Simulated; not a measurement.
**C₂H₆BNS: two torsions**

Method: RKS B3LYP-D4/def2-SVP; program: unnamed code.

## (1) The system as given

11 atoms, charge 0, spin multiplicity 1.

Atoms are counted from 1 here; the program's logs count them from 0.

Bond lengths: B1–S2 1.889 Å, B1–C3 1.735 Å, B1–H6 1.221 Å, B1–H7 1.222 Å, S2–C3 1.793 Å, C3–C4 1.397 Å, C3–H8 1.104 Å, C4–N5 1.344 Å, C4–H9 1.102 Å, N5–H10 1.018 Å, N5–H11 1.021 Å. Angles: S2–B1–C3 59.1°, S2–B1–H6 120.7°, S2–B1–H7 116.5°, C3–B1–H6 107.2°, C3–B1–H7 119.4°, H6–B1–H7 118.9°, B1–S2–C3 56.1°, B1–C3–S2 64.7°, B1–C3–C4 100.9°, B1–C3–H8 114.1°, S2–C3–C4 120.0°, S2–C3–H8 119.6°, C4–C3–H8 119.2°, C3–C4–N5 125.9°, C3–C4–H9 118.1°, N5–C4–H9 116.1°, C4–N5–H10 120.8°, C4–N5–H11 120.7° and more.

As a file:

```xyz
11

B    -0.2095    1.3863    0.9297
S    -1.6480    0.3914    1.6435
C    -0.2483   -0.3431    0.7966
C    -0.2765   -0.5010   -0.5916
N     0.6332   -1.1623   -1.3279
H     0.7546    1.6730    1.6218
H    -0.4544    2.0694   -0.0537
H     0.5342   -0.8579    1.3814
H    -1.1119   -0.0457   -1.1481
H     0.6396   -1.0828   -2.3432
H     1.4523   -1.5845   -0.8880
```

This geometry comes from a loose relaxation at PBE in a small basis, which is not shown.

## (3) The grid

The axes are (1) dihedral B1–C3–C4–N5: 9 values from −180 to 140 °, periodic; (2) dihedral C3–C4–N5–H10: 9 values from −180 to 140 °, periodic.

Nothing else is relaxed (all other coordinates rigid). Energies count from the relaxed molecule at the same level. Points are written as (first, second).

(The set-up runs are not shown.)

## (4) The run at (−100°, −140°)

input.yaml reads:

```yaml
crystal:
  periodic: [false, false, false]
  atoms:
    - { symbol: B, position_ang: [-0.213475, 1.405832, 0.943129] }
    - { symbol: S, position_ang: [-1.637982, 0.388443, 1.644327] }
    - { symbol: C, position_ang: [-0.243785, -0.344955, 0.780889] }
    - { symbol: C, position_ang: [-0.273559, -0.505076, -0.595508] }
    - { symbol: "N", position_ang: [-1.362172, -0.766379, -1.330627] }
    - { symbol: H, position_ang: [0.737066, 1.686536, 1.636426] }
    - { symbol: H, position_ang: [-0.448147, 2.075059, -0.038072] }
    - { symbol: H, position_ang: [0.535851, -0.854125, 1.358196] }
    - { symbol: H, position_ang: [0.66652, -0.423968, -1.149007] }
    - { symbol: H, position_ang: [-1.322061, -1.416135, -2.104889] }
    - { symbol: H, position_ang: [-2.279558, -0.461795, -1.025481] }
basis:
  gaussian: { orbitals: def2-SVP }
hamiltonian:
  xc: { name: B3LYP }
  dispersion: d4
output:
  forces: true
```

On the command line:

```bash
dft run input.yaml --threads 1 --pin off --max-ram 2560MiB --backend cpu --events-out ev --progress --plain --runs-dir out
```

**Question.** How long does this run take on 1 thread of Intel Xeon Platinum 8259CL at 2.50GHz (Skylake/Cascade Lake), shared host, and how much memory does it need?

About 5.2 s, with a peak of 0.22 GiB.
